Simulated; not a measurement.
# AlH (SMILES [AlH]) at wB97X/cc-pVTZ

What is the electronic atomisation energy of AlH at wB97X/cc-pVTZ? 

Program for the calculation: unnamed code.

53 further runs of the same task are left out: 53 set aside as unsound or not needed.

## (1) The molecule

AlH: 2 atoms, total charge 0, spin state singlet. As SMILES, `[AlH]`. The shape comes from GFN2-xTB, which is rough for such elements, and wasn't checked as a minimum.

Bond lengths: Al1–H2 1.613 Å.

## (2) A single-point energy at wB97X/cc-pVTZ

File run.yaml:

```yaml
basis:
  gaussian:
    orbitals: cc-pVTZ
crystal:
  periodic: [false, false, false]
  atoms:
    - symbol: Al
      position_ang: [0.000000, 0.000000, 0.000000]
    - symbol: H
      position_ang: [0.000000, 0.000000, 1.613470]
hamiltonian:
  xc: {name: wB97X}
accuracy: high
```

Run with:

```bash
$ dft run run.yaml --threads 1 --pin off --max-ram 2610MiB --events-out events.jsonl --progress --plain --runs-dir runs
```

The program printed:

```text
Warning: RAYON_NUM_THREADS=1 ignored (pool sized by the plan → 1); use --threads N
Functional definition: wB97X
  name "wB97X"
  parameter omega = 0.3/bohr
  parameter cx = 0.157706
  parameter cx1 = 0.726479
  parameter cx2 = 1.04760
  parameter cx3 = -5.70635
  parameter cx4 = 13.2794
  parameter css1 = -4.33879
  parameter css2 = 18.2308
  parameter css3 = -31.7430
  parameter css4 = 17.2901
  parameter cos1 = 2.37031
  parameter cos2 = -11.3995
  parameter cos3 = 6.58405
  parameter cos4 = -3.78132
  exchange = spin_sum(e_x_unif_sr(omega)*poly(b97_u_x, 1 - cx, cx1, cx2, cx3, cx4)) + cx*exact_x_sr(omega)
      + exact_x_lr(omega)
  correlation = spin_sum(e_c_pw_same_spin*poly(b97_u_same, 1, css1, css2, css3, css4))
      + integral(e_c_pw_opposite_spin*poly(b97_u_opposite, 1, cos1, cos2, cos3, cos4))
632 factors; integrals over basis functions are off by at most 3.7e-9 eV
204 factors; integrals over basis functions are off by at most 1.8e-9 eV
mean field evaluation 1: about -6611.2013 eV, gradient 8.5e0 eV
mean field evaluation 2: about -6611.5470 eV, gradient 1.7e0 eV
mean field evaluation 4: about -6611.5609 eV, gradient 5.4e-1 eV
mean field evaluation 8: about -6611.5631 eV, gradient 2.8e-2 eV
mean field evaluation 16: about -6611.5631 eV, gradient 1.3e-7 eV
mean field -6611.56307277 eV, -242.9704614458 hartree, gradient 1.6e-8 eV, S^2 0.000000; 0 other end points of the search recorded, 0 dependent functions left out
reference -6611.56307069 eV, -242.9704613695 hartree; 7, 7 occupied and 41, 41 virtual orbitals, 632 factors
Total energy: -6611.56307069 eV, -242.9704613695 hartree
```

It took 5.4 s on 1 thread of Intel Xeon Platinum 8259CL at 2.50GHz (Skylake/Cascade Lake), shared host; peak memory 0.19 GiB.

## (3) The Al atom

File job.yaml:

```yaml
crystal:
  periodic: [false, false, false]
  atoms:
    - symbol: Al
      position_ang: [0.000000, 0.000000, 0.000000]
basis:
  gaussian: {orbitals: cc-pVTZ}
magnetization: {spin_polarized: true, initial_magnetization: 1}
hamiltonian: {xc: {name: wB97X}}
accuracy: high
```

Run the same way, it converges to -242.35415 Eh (log not shown).

## (4) The H atom, same level

File run.yaml:

```yaml
basis:
  gaussian:
    orbitals: cc-pVTZ
crystal:
  periodic: [false, false, false]
  atoms:
    - {symbol: H, position_ang: [0.000000, 0.000000, 0.000000]}
total_charge: 0
magnetization:
  spin_polarized: true
  initial_magnetization: 1
hamiltonian:
  xc: {name: wB97X}
accuracy: high
```

Run the same way, it converges to -0.50140 Eh (log not shown).

## (5) Summary of results

At wB97X/cc-pVTZ:

| quantity | value |
| --- | --- |
| molecule: total energy | -242.97046 Eh |
| Al atom: total energy | -242.35415 Eh |
| Al atom: ⟨S²⟩ | 0.756 |
| H atom: total energy | -0.50140 Eh |
| H atom: ⟨S²⟩ | 0.750 |
| electronic atomisation energy | 3.127 eV |

In words: Taking the molecule apart into free atoms costs 3.13 eV (72 kcal/mol), before zero-point energy and without spin-orbit coupling.
